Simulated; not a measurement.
# CaSc2: a trial structure relaxed, part 2 of 2

Where does CaSc2 go from the start given, cadmium chloride type (R-3m, No. 166)?

DFT PBE, scalar-relativistic, plane waves, PAW. Earlier steps stand in the parts before.

## (4) Full relaxation

The input, input.yaml:

```yaml
crystal:
  lattice:
    - [1.7268422113, 0.9969928156, 8.375072045]
    - [-1.7268422113, 0.9969928156, 8.375072045]
    - [0.0, -1.9939856311, 8.375072045]
  atoms:
    - { symbol: Ca, position: [0.0, 0.0, 0.0] }
    - { symbol: Sc, position: [0.7845506694, 0.7845506694, 0.7845506694] }
    - { symbol: Sc, position: [0.2154493306, 0.2154493306, 0.2154493306] }
basis:
  ecutwfc: 420
kpoints:
  mp_grid: { grid: [18, 18, 18] }
hamiltonian:
  xc: pbe
scf:
  occupations: { method: gaussian, width: 0.1 }
output:
  forces: true
  stress: true
  eigenvalues: true
  write_density: true
  write_potential: true
  elf: true
  volumetric_format: npy
relax:
  adjacent_minimum: "off"
  f_tol: 0.01
  max_steps: 80
  cell: { stress_tol: 0.05 }
```

Run with:

```sh
$ dft run input.yaml --threads 1 --pin off --max-ram 2560MiB --backend cpu --events-out ev --progress --plain --runs-dir out
```

Standard output:

```text
Warning: RAYON_NUM_THREADS=1 ignored (pool sized by the plan → 1); use --threads N
basis.fft_grid_basis auto: the FFT boxes are laid along the combinations [[1, -1, 0], [0, 1, 0], [0, -1, 1]] of the cell's own vectors, 3.454, 8.609 and 3.454 Å long. The dense box has 24×60×24 points. Along the cell's own vectors, as sized, it would have 60×60×60, 6.25 times as many. Of the 12 symmetry operations that the crystal satisfies within crystal.symmetry.tolerance (time reversal apart; of a slab, those that keep its plane) the dense box along the cell's own vectors carries 12, and the one as laid loses 8 of those. basis.fft_grid_basis: typed keeps the cell's own vectors: state it where this run's energies or levels are differenced outside the engine with another run's, or held beside a run that keeps those vectors. Those combinations have planes normal to reciprocal vector 3, as the cell's own vectors have. Each planar average written beside output.write_density, output.write_potential has a row for each plane of the box: 24. The volumetric files lie along those combinations, not along the cell's own vectors: a cube or XSF file states them, and fields.json those of NumPy files.
Engine: dft, x86_64-unknown-linux-gnu
Pseudopotentials: kind: paw
Pseudopotential: Ca, paw, valence charge 10, recommended cutoff 420 eV (normal), Ca.paw
Pseudopotential: Sc, paw, valence charge 11, recommended cutoff 420 eV (normal), Sc.paw
Functional definition: PBE
  parameter kappa = 0.804
  parameter beta = 0.06672455060314922
  exchange = pbe_x(kappa = kappa, mu = beta*pi^2/3)
  correlation = pbe_c(beta = beta)
Crystal: 3 atoms, lattice volume = 86.514 Å³
Basis set: ecut = 420 eV, 1707 PW (Γ), FFT grids on a1−a2, a2, −a2+a3, exchange–correlation on 48×120×48 points (8 copies of the dense FFT grid, shifted against one another)
Bands: 20, of which v1, the nominal top of the filled ones, is band 16 counted from 1 (15 counted from 0)
Symmetry: 12 space group operations
Space group: R-3m (ITA 166), of the structure as read, at distance tolerance 4.4e-5 Å
k-points: 580 of 5832
Non-local potential: Ca, projectors of the file, l = 0: 3, l = 1: 2, l = 2: 2
Non-local potential: Sc, projectors of the file, l = 0: 3, l = 1: 2, l = 2: 3, l = 3: 1
PAW form: soft (Blöchl's): semilocal exchange-correlation on the pseudo side does not see the compensation charge
PAW one-centre angular grid: Ca, 110 points (default); XC on 64 Gauss nodes
PAW one-centre angular grid: Sc, 590 points (default); XC on 64 Gauss nodes
Initial density: superposition of atomic densities (neutral atoms: chi_scale 0, normalization atom), corrected by the library's trained network
Initial wavefunctions: pseudopotential atomic-orbital guess
Functional: x = pbe(κ = 0.804, μ = 0.2195149727645171), c = pbe(β = 0.06672455060314922)
SCF iter   1: F=—  HF=-6088.033109 eV  |F-HF|=—  |Δ(HF+E_count)|=         —  Δρ=7.38e-3  dr2=4.27e-1  ethr=1.77e-3  ⟨swp⟩=5.4  Hψ=58849  notcnv=0
preconditioner: auto → Kerker (q_TF=auto, 2.312 Å⁻¹)  [metal: Δε(μ)=0.000 eV  Ē_g=2.110 eV  σ=0.100 eV  W_gap=0.00  n_scr=18 (ndim 8)  ℏωp=11.3 eV  f_vac=0.000  D(μ)=6.85/eV (n_scr^D=76)]
SCF iter   2: F=—  HF=-6088.011822 eV  |F-HF|=—  |Δ(HF+E_count)|=   2.13e-2  Δρ=2.03e-3  dr2=2.70e-2  ethr=1.33e-3  ⟨swp⟩=1.0  Hψ=16266  notcnv=0
SCF iter   3: F=—  HF=-6088.010169 eV  |F-HF|=—  |Δ(HF+E_count)|=   1.65e-3  Δρ=7.10e-4  dr2=1.27e-3  ethr=8.44e-5  ⟨swp⟩=1.2  Hψ=11827  notcnv=0
SCF iter   4: F=—  HF=-6088.010096 eV  |F-HF|=—  |Δ(HF+E_count)|=   7.29e-5  Δρ=2.09e-4  dr2=5.16e-5  ethr=3.96e-6  ⟨swp⟩=1.6  Hψ=12513  notcnv=0
SCF iter   5: F=—  HF=-6088.010093 eV  |F-HF|=—  |Δ(HF+E_count)|=   3.83e-6  Δρ=4.73e-5  dr2=2.01e-6  ethr=1.61e-7  ⟨swp⟩=1.7  Hψ=12850  notcnv=0
SCF iter   6: F=-6088.010092 eV  HF=-6088.010092 eV  |F-HF|=2.42e-8  |Δ(HF+E_count)|=   2.98e-7  Δρ=1.04e-5  dr2=8.31e-8  ethr=3.13e-10  ⟨swp⟩=10.5  Hψ=88540  notcnv=0
SCF 1 converged in 6 iterations: F = -6088.010092 eV  dr2 = 8.31e-8
relax step   1: F+E_penalty+E_count = -6088.01009224 eV  Δ(F+E_penalty+E_count) = +0.000e0 eV  max|allowed force component| = 3.346e-3 eV/Å  Δτ_max = 0.0000 Å  P = +0.144 GPa  Ω = 86.514 Å³  (6 SCF iters, dr2 threshold 1.00e-7 eV, accepted)
Crystal: 3 atoms, lattice volume = 86.818 Å³
Basis set: ecut = 420 eV, 1709 PW (Γ), FFT grids on a1−a2, a2, −a2+a3, exchange–correlation on 48×120×48 points (8 copies of the dense FFT grid, shifted against one another)
Initial density: handed on by an earlier stage of this run
Initial wavefunctions: those handed on with the density
iter 1 solved again at ethr=2.10e-7 eV; its pass at ethr=3.10e-3 eV (dr2=6.72e-5 eV) is discarded
SCF iter   1: F=—  HF=-6088.010319 eV  |F-HF|=—  |Δ(HF+E_count)|=         —  Δρ=1.33e-4  dr2=6.17e-5  ethr=2.10e-7  ⟨swp⟩=2.2  Hψ=71697  notcnv=0
preconditioner: auto → Kerker (q_TF=auto, 2.310 Å⁻¹)  [metal: Δε(μ)=0.001 eV  Ē_g=2.103 eV  σ=0.100 eV  W_gap=0.00  n_scr=18 (ndim 8)  ℏωp=11.3 eV  f_vac=0.000  D(μ)=8.04/eV (n_scr^D=100)]
SCF iter   2: F=—  HF=-6088.010312 eV  |F-HF|=—  |Δ(HF+E_count)|=   7.88e-6  Δρ=6.73e-5  dr2=1.15e-5  ethr=1.93e-7  ⟨swp⟩=1.0  Hψ=11604  notcnv=0
SCF iter   3: F=—  HF=-6088.010311 eV  |F-HF|=—  |Δ(HF+E_count)|=   6.97e-7  Δρ=2.03e-5  dr2=8.87e-7  ethr=3.59e-8  ⟨swp⟩=1.1  Hψ=11729  notcnv=0
iter 4 did not close the SCF: its close was put off for the readings that it lacked (scf_convergence_deferred on its scf_iter line)
SCF iter   4: F=-6088.010311 eV  HF=-6088.010311 eV  |F-HF|=2.11e-8  |Δ(HF+E_count)|=   5.27e-8  Δρ=4.75e-6  dr2=3.79e-8  ethr=2.77e-9  ⟨swp⟩=1.2  Hψ=11828  notcnv=0
iter 5 did not close the SCF: its close was put off for the readings that it lacked (scf_convergence_deferred on its scf_iter line)
SCF iter   5: F=-6088.010311 eV  HF=-6088.010311 eV  |F-HF|=5.97e-10  |Δ(HF+E_count)|=   3.02e-9  Δρ=1.25e-6  dr2=1.72e-9  ethr=1.19e-10  ⟨swp⟩=2.0  Hψ=15762  notcnv=0
SCF iter   6: F=-6088.010311 eV  HF=-6088.010311 eV  |F-HF|=8.00e-11  |Δ(HF+E_count)|=  2.44e-10  Δρ=2.75e-7  dr2=1.30e-10  ethr=5.37e-12  ⟨swp⟩=3.9  Hψ=55334  notcnv=0
SCF 2 converged in 6 iterations: F = -6088.010311 eV  dr2 = 1.30e-10
relax step   2: F+E_penalty+E_count = -6088.01031084 eV  Δ(F+E_penalty+E_count) = -2.186e-4 eV  max|allowed force component| = 6.665e-3 eV/Å  Δτ_max = 0.0003 Å  P = +0.016 GPa  Ω = 86.818 Å³  energy of the carried Pulay correction = -2.997e-5 eV  (6 SCF iters, dr2 threshold 1.70e-7 eV, accepted)
Crystal: 3 atoms, lattice volume = 86.924 Å³
iter 1 solved again at ethr=1.28e-6 eV; its pass at ethr=3.10e-3 eV (dr2=4.09e-4 eV) is discarded
SCF iter   1: F=—  HF=-6088.010373 eV  |F-HF|=—  |Δ(HF+E_count)|=         —  Δρ=2.37e-4  dr2=3.96e-4  ethr=1.28e-6  ⟨swp⟩=2.2  Hψ=68012  notcnv=0
preconditioner: auto → Kerker (q_TF=auto, 2.310 Å⁻¹)  [metal: Δε(μ)=0.000 eV  Ē_g=2.103 eV  σ=0.100 eV  W_gap=0.00  n_scr=18 (ndim 8)  ℏωp=11.3 eV  f_vac=0.000  D(μ)=8.07/eV (n_scr^D=100)]
SCF iter   2: F=—  HF=-6088.010350 eV  |F-HF|=—  |Δ(HF+E_count)|=   2.31e-5  Δρ=7.95e-5  dr2=3.15e-5  ethr=1.24e-6  ⟨swp⟩=1.2  Hψ=11721  notcnv=0
SCF iter   3: F=—  HF=-6088.010345 eV  |F-HF|=—  |Δ(HF+E_count)|=   5.56e-6  Δρ=3.60e-5  dr2=3.72e-6  ethr=9.84e-8  ⟨swp⟩=1.1  Hψ=11644  notcnv=0
SCF iter   4: F=—  HF=-6088.010344 eV  |F-HF|=—  |Δ(HF+E_count)|=   9.08e-7  Δρ=1.53e-5  dr2=7.18e-7  ethr=1.16e-8  ⟨swp⟩=1.8  Hψ=13283  notcnv=0
iter 5 did not close the SCF: its close was put off for the readings that it lacked (scf_convergence_deferred on its scf_iter line)
SCF iter   5: F=-6088.010344 eV  HF=-6088.010344 eV  |F-HF|=2.96e-9  |Δ(HF+E_count)|=   6.40e-8  Δρ=1.96e-6  dr2=6.40e-9  ethr=2.25e-9  ⟨swp⟩=1.9  Hψ=12696  notcnv=0
SCF iter   6: F=-6088.010344 eV  HF=-6088.010344 eV  |F-HF|=3.64e-10  |Δ(HF+E_count)|=   2.20e-9  Δρ=4.79e-7  dr2=5.30e-10  ethr=2.00e-11  ⟨swp⟩=4.8  Hψ=63278  notcnv=0
the search or the solves at the SCF's close seem to have found levels that the self-consistency loop had missed (the run counts 1). By its estimate they hold under 1e-12 electrons; where the run keeps them, the occupations were computed again with them
SCF 3 converged in 6 iterations: F = -6088.010344 eV  dr2 = 5.30e-10
relax step   3: F+E_penalty+E_count = -6088.01034379 eV  Δ(F+E_penalty+E_count) = -3.296e-5 eV  max|allowed force component| = 5.162e-3 eV/Å  Δτ_max = 0.0024 Å  P = -0.012 GPa  Ω = 86.924 Å³  energy of the carried Pulay correction = -4.021e-5 eV  (6 SCF iters, dr2 threshold 1.40e-8 eV, accepted)
Initial wavefunctions: pseudopotential atomic-orbital guess (no wavefunctions were taken with the density)
iter 1 solved again at ethr=2.08e-5 eV; its pass at ethr=3.10e-3 eV (dr2=6.65e-3 eV) is discarded
SCF iter   1: F=—  HF=-6088.010384 eV  |F-HF|=—  |Δ(HF+E_count)|=         —  Δρ=7.52e-6  dr2=1.77e-8  ethr=2.08e-5  ⟨swp⟩=1.5  Hψ=76562  notcnv=0
eigensolver tolerance schedule: the retry pair's looser diagonalisation over-reported the residual by 376120.87 of it (diagonalisation noise at an unbounded share of the residual, at the tolerance the schedule requests for it); recorded, not acted on — ethr = c·dr2/N_el stays at c = 1.0e-1
preconditioner: auto → Kerker (q_TF=auto, 2.310 Å⁻¹)  [metal: Δε(μ)=0.000 eV  Ē_g=2.103 eV  σ=0.100 eV  W_gap=0.00  n_scr=18 (ndim 8)  ℏωp=11.3 eV  f_vac=0.000  D(μ)=8.11/eV (n_scr^D=100)]
SCF iter   2: F=—  HF=-6088.010384 eV  |F-HF|=—  |Δ(HF+E_count)|=   1.43e-7  Δρ=5.15e-6  dr2=5.33e-9  ethr=5.53e-11  ⟨swp⟩=3.8  Hψ=31729  notcnv=0
SCF iter   3: F=—  HF=-6088.010384 eV  |F-HF|=—  |Δ(HF+E_count)|=   2.06e-8  Δρ=2.59e-6  dr2=7.63e-10  ethr=1.66e-11  ⟨swp⟩=1.1  Hψ=11718  notcnv=0
SCF iter   4: F=—  HF=-6088.010384 eV  |F-HF|=—  |Δ(HF+E_count)|=   6.95e-9  Δρ=2.03e-7  dr2=5.17e-11  ethr=2.38e-12  ⟨swp⟩=2.1  Hψ=21024  notcnv=0
iter 5 did not close the SCF: its close was put off for the readings that it lacked (scf_convergence_deferred on its scf_iter line)
SCF iter   5: F=-6088.010384 eV  HF=-6088.010384 eV  |F-HF|=1.09e-11  |Δ(HF+E_count)|=  1.82e-12  Δρ=9.15e-8  dr2=1.39e-11  ethr=1.00e-12  ⟨swp⟩=1.0  Hψ=11600  notcnv=0
iter 6 did not close the SCF: its close was put off for the readings that it lacked (scf_convergence_deferred on its scf_iter line)
SCF iter   6: F=-6088.010384 eV  HF=-6088.010384 eV  |F-HF|=1.82e-12  |Δ(HF+E_count)|=  1.82e-12  Δρ=2.51e-8  dr2=6.95e-13  ethr=1.00e-12  ⟨swp⟩=1.0  Hψ=11600  notcnv=0
iter 7 did not close the SCF: its close was put off for the readings that it lacked (scf_convergence_deferred on its scf_iter line)
SCF iter   7: F=-6088.010384 eV  HF=-6088.010384 eV  |F-HF|=0.00e0  |Δ(HF+E_count)|=    0.00e0  Δρ=3.92e-9  dr2=1.67e-14  ethr=1.00e-12  ⟨swp⟩=1.0  Hψ=11600  notcnv=0
iter 8 did not close the SCF: its close was put off for the readings that it lacked (scf_convergence_deferred on its scf_iter line)
SCF iter   8: F=-6088.010384 eV  HF=-6088.010384 eV  |F-HF|=1.82e-12  |Δ(HF+E_count)|=    0.00e0  Δρ=1.11e-9  dr2=1.01e-15  ethr=1.00e-12  ⟨swp⟩=1.0  Hψ=11600  notcnv=0
SCF iter   9: F=-6088.010384 eV  HF=-6088.010384 eV  |F-HF|=1.82e-12  |Δ(HF+E_count)|=  1.82e-12  Δρ=3.54e-10  dr2=8.21e-17  ethr=1.00e-12  ⟨swp⟩=2.0  Hψ=28199  notcnv=0
SCF 4 converged in 9 iterations: F = -6088.010384 eV  dr2 = 8.21e-17
relax step   4: F+E_penalty+E_count = -6088.01038408 eV  Δ(F+E_penalty+E_count) = -4.028e-5 eV  max|allowed force component| = 5.166e-3 eV/Å  Δτ_max = 0.0000 Å  P = -0.012 GPa  Ω = 86.924 Å³  stress off target by 2.16e-2 GPa  SCF on the basis re-selected at this cell (its energy is not comparable with the rows above)  (9 SCF iters)
basis re-selected at this cell: Δ(F+E_penalty+E_count) = -4.028e-5 eV, ΔP = -0.000 GPa vs the last step (what re-selecting the basis moved, of the pressure what is left beyond the Pulay correction that the steps carried, after the strain that the cell walked since its last selection, with what the two solves' SCF thresholds leave and, on support functions, any second-order correction that the steps lacked; it is no measure of the basis error at this ecutwfc). This SCF's stress stands 2.16e-2 GPa from its target on what of the cell is left free (relax.cell.stress_tol is 5.00e-2 GPa) and its largest allowed force component is 5.17e-3 eV/Å (relax.f_tol is 1.00e-2 eV/Å): within both
SCF converged after 9 iterations
Free energy (F): -6088.010384 eV
Harris-Foulkes:  -6088.010384 eV  (|F-HF|=1.82e-12)
Internal energy: -6087.969858 eV  (E = F + TS)
E sigma→0 (E₀):  -6087.990121 eV
Entropy (-TS):   -0.040526 eV (-13.509 meV/atom)
Fermi energy:    7.669396 eV
--- Per-component energies (eV) ---
  E_band       = -516.505502
  E_kinetic    = 796.784932
  E_local      = -2623.203793  (includes V_loc(G=0)·N_el)
  E_nonlocal   = 230.624869
  E_hartree    = 901.421729
  E_xc         = -344.026994
  E_vxc        = -426.965382  (∫ρ·V_xc dr)
  E_paw        = -2769.253216  (= ΣΔE_a)
  E_vpaw       = -296.589598  (= ΣTr[D̂ρ^β])
  E_aug_tail   = 0.000012  (compensation charges beyond the density's cutoff)
  E_ewald      = -2280.317399
  E_smearing   = -0.040526  (= −TS)
  E_closure    = 0.000000  (closes the sum)
  Σ components = -6088.010384   (vs F -6088.010384, Δ=0.00e0)
--- Forces (eV/Å), atoms counted from 1 ---
  atom   1  Ca    -0.00000000     0.00000000    -0.00000000
  atom   2  Sc     0.00000000    -0.00000000    -0.00516604
  atom   3  Sc     0.00000000     0.00000000     0.00516604
  max |Σ_I F_I| component: 8.67e-19 eV/Å
--- Stress (GPa, compression-positive) ---
       -0.021591      -0.000000      -0.000000
       -0.000000      -0.021591       0.000000
        0.000000       0.000000       0.008477
  P = ⅓ Tr σ = -0.0116 GPa (-0.116 kbar)
--- Band table (eV; the first three rows and the last of 580) ---
  k-point 0: bands = ["-41.9277", "-41.8856", "-33.5592", "-20.6531", "-20.4504", "-20.4504", "-20.4273", "-20.4042", "-20.4042", "-14.5418", "-14.4348", "-14.4348", "2.9690", "5.1376", "5.1950", "7.8509", "9.0164", "9.1283", "9.1283", "9.1954"]
  k-point 1: bands = ["-41.9268", "-41.8853", "-33.5578", "-20.6516", "-20.4606", "-20.4521", "-20.4229", "-20.4087", "-20.4049", "-14.5400", "-14.4463", "-14.4374", "3.0314", "5.1477", "5.2898", "7.8417", "8.9170", "9.1121", "9.1601", "9.1780"]
  k-point 2: bands = ["-41.9243", "-41.8845", "-33.5538", "-20.6473", "-20.4825", "-20.4570", "-20.4228", "-20.4168", "-20.4070", "-14.5350", "-14.4793", "-14.4448", "3.2163", "5.2395", "5.5033", "7.8149", "8.7272", "9.0161", "9.1205", "9.2381"]
  k-point 579: bands = ["-41.9276", "-41.8856", "-33.5592", "-20.6538", "-20.4504", "-20.4504", "-20.4265", "-20.4041", "-20.4041", "-14.5419", "-14.4348", "-14.4348", "3.4433", "3.7569", "6.2922", "7.8484", "9.0987", "9.0987", "9.1835", "9.2292"]
--- Relaxed structure (3 steps of the walk, 3 accepted, 1 SCFs on fresh bases) ---
  F+E_penalty+E_count = -6088.01038408 eV   max|allowed force component| = 5.166e-3 eV/Å   (the final SCF, on the basis selected at the relaxed cell)
  cell:  # Å, volume = 86.9239 Å³
    - [1.727343180210616, 0.9972820500941976, 8.409913931010674]
    - [-1.727343180210616, 0.9972820500941976, 8.409913931010674]
    - [-2.0911094397717882e-34, -1.994564100138189, 8.409913931016629]
  atoms:
    - { symbol: Ca, position: [5.753593875177133e-21, 5.753593875177251e-21, 5.75359387492583e-21] }
    - { symbol: Sc, position: [0.7846353575238387, 0.7846353575238387, 0.7846353575238387] }
    - { symbol: Sc, position: [0.21536464247616147, 0.21536464247616147, 0.21536464247616144] }
```

Wall time 1.9 min (1 thread of Intel Xeon 6975P-C (Granite Rapids), shared host); peak memory 1.1 GiB.

The steps of the relaxation:

| step | E - E(step 1) (eV/cell) | largest force component (eV/Å) | pressure (GPa) | volume (Å³) |
| --- | --- | --- | --- | --- |
| 1 | 0.0000 | 0.0033 | 0.14 | 86.51 |
| 2 | -0.0002 | 0.0067 | 0.02 | 86.82 |
| 3 | -0.0003 | 0.0052 | -0.01 | 86.92 |
| 4 | -0.0003 | 0.0052 | -0.01 | 86.92 |

Step 1 is the start. Step 4 repeats the geometry before it on a plane-wave basis chosen anew for that cell, so its energy need not be comparable with the rows above.

Lengths and angles in the start's conventional setting:

|  | before | after | change |
| --- | --- | --- | --- |
| a (Å) | 3.454 | 3.455 | 0.0 % |
| b (Å) | 3.454 | 3.455 | 0.0 % |
| c (Å) | 25.125 | 25.230 | +0.4 % |
| volume (Å³/atom) | 28.84 | 28.97 | +0.5 % |
| shortest distance (Å) | 3.160 | 3.165 | +0.2 % |
| space group (0.01 Å) | R-3m | R-3m | same |

Forces and stress were held to the start's 12 operations: a distortion of lower symmetry was not tested.

The maps below are laid out on this run's own conventional cell (a, b, c = 3.455, 3.455, 25.230 Å).

Density in a lattice plane of the grid's cell (edges 3.45 and 25.23 Å, at 0.000 of the third edge), which holds Ca and Sc.

Values in e/Å³, 12 rows by 6 columns:
```
0.09 0.09 0.09 0.11 0.09 0.09
0.19 0.14 0.12 0.11 0.12 0.14
0.86 0.28 0.09 0.08 0.09 0.29
0.07 0.07 0.16 0.35 0.16 0.07
0.08 0.08 0.09 0.11 0.09 0.08
0.10 0.10 0.12 0.12 0.12 0.10
0.08 0.08 0.09 0.11 0.09 0.08
0.07 0.07 0.16 0.35 0.16 0.07
0.86 0.29 0.09 0.08 0.09 0.28
0.19 0.14 0.12 0.11 0.12 0.14
0.09 0.09 0.09 0.11 0.09 0.09
6.96 2.99 0.17 0.07 0.17 2.99
```
Columns run along the first of these edges and rows up along the second, over one cell in 6 and 12 even steps from the bottom left corner. Atoms in the plane (fractional): Ca at (0.00, 0.00), Sc at (0.00, 0.78), Sc at (0.00, 0.22).

ELF in the same plane.

Ten even steps from ' ' (0.07) to '@' (0.85):
```
    --**--  
##==      ==
##++..  ..++
**%%  ++  %%
++....++....
++--      --
++..  ..  ..
%%##==::==##
==..  ..  ..
@@##--..--##
==..  ..  ..
%%##==::==##
++..  ..  ..
++--      --
++....++....
**%%  ++  %%
##++..  ..++
##==      ==
    --**--  
%%@@  ..  @@
```
Columns run along the first of these edges and rows up along the second, over one cell in 6 and 20 even steps from the bottom left corner. Atoms in the plane (fractional): Ca at (0.00, 0.00), Sc at (0.00, 0.78), Sc at (0.00, 0.22).

Both are smooth fields of the valence electrons: close to the nuclei they are not physical.

The highest ELF values outside the cores: 0.81 between the atoms, 2.0 Å from Sc.

## (5) Results

The summary covers parts 1 to 2. Changes of volume or cell count from the first structure of part 1.

Formation energies count from the elements, computed with the same settings in runs not shown here.

```
                          quantity                                                                        value
               cell (conventional)  a = 3.455 Å, b = 3.455 Å, c = 25.230 Å, α = 90.00°, β = 90.00°, γ = 120.00°
                       space group                                                               R-3m (No. 166)
                            volume                                                                28.97 Å³/atom
                   gap on the mesh                                                                 none (metal)
formation energy from the elements                                                               +0.164 eV/atom
```

**Reading.** The space group stayed R-3m, and from the first guess the volume went from 23.04 to 28.97 Å³/atom. The formation energy of +0.16 eV/atom is positive, so the elements lie lower than this structure; another structure of the compound can lie lower.
